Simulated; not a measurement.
A first try at a search for lower mean-field states of CHBrSe, SMILES [Se]=CBr, using the program through its Python package.

`chbrse.py`
```python
"""Does a wider search find a lower mean-field state of CHBrSe?"""

from dataclasses import dataclass

import dft
from ase import Atoms
import numpy as np


@dataclass
class Settings:
    functional: str = "hf"


cfg = Settings()

atoms = Atoms(["Se", "C", "Br", "H"], positions=[
    (0.9388, -0.8454, 1.4023),
    (-0.1355, -0.1093, -0.0926),
    (0.0221, 1.6707, -0.7811),
    (-0.7698, -0.7763, -0.5489),
])
chbrse = dft.Crystal.molecule_from_ase(atoms)
symbols = [site.symbol for site in chbrse.cartesian_sites]

start = np.array([site.position_ang for site in chbrse.cartesian_sites])
for factor in [1.0, 1.5]:
    xyz = (start - start.mean(axis=0)) * factor
    scaled = dft.Crystal.molecule()
    for symbol, place in zip(symbols, xyz):
        scaled = scaled.atom(symbol, place.tolist())
    job = (
        scaled.calculation()
        .functional(cfg.functional)
        .spin("collinear")
    )
    for search in ("off", "standard"):
        try:
            r = job.scf(lower_state_search=search).run(threads=1).report
        except dft.DftError as error:
            print(f"x{factor} search {search}: {type(error).__name__}")
            continue
        state = r["mean_field"]["state"]
        print(f"all distances x{factor}, search {search:8s} E = {r['free_energy_ev']:.5f} eV  <S^2> = {abs(state['spin_squared']):.3f}  other states met: {len(r['mean_field']['others'])}")
```

Running `python chbrse.py` prints:
```text
x1.0 search off: RefusalError
x1.0 search standard: RefusalError
x1.5 search off: RefusalError
x1.5 search standard: RefusalError
```

Find the fault and give the corrected script.

The fault: no basis is stated. The change:

```diff
--- before
+++ after
@@ -11,2 +11,3 @@
 class Settings:
+    basis_set: str = "def2-SVP"
     functional: str = "hf"
@@ -33,2 +34,3 @@
         scaled.calculation()
+        .basis(gaussian=cfg.basis_set)
         .functional(cfg.functional)
```

The mended script runs so:

```console
$ python chbrse.py
all distances x1.0, search off      E = -136328.53533 eV  <S^2> = 0.000  other states met: 0
all distances x1.0, search standard E = -136329.27862 eV  <S^2> = 0.800  other states met: 7
all distances x1.5, search off      E = -136320.03615 eV  <S^2> = 0.000  other states met: 0
all distances x1.5, search standard E = -136323.69751 eV  <S^2> = 2.773  other states met: 13
```

Notes:
- Total energies depend on the basis set; only differences at equal settings carry meaning.
- The count of other states can hold repeated and symmetry-equivalent ends of the search; scaling all distances is a test, and for more than two atoms no physical path.
- The geometry comes from a force field and isn't relaxed at this level.
- The expectation value of S² is noticeably off S(S+1) in at least one run, so that state is spin-contaminated.
- Run time: 93 s on 1 thread of Arm Neoverse V1, on a shared host, peak memory 0.42 GiB.
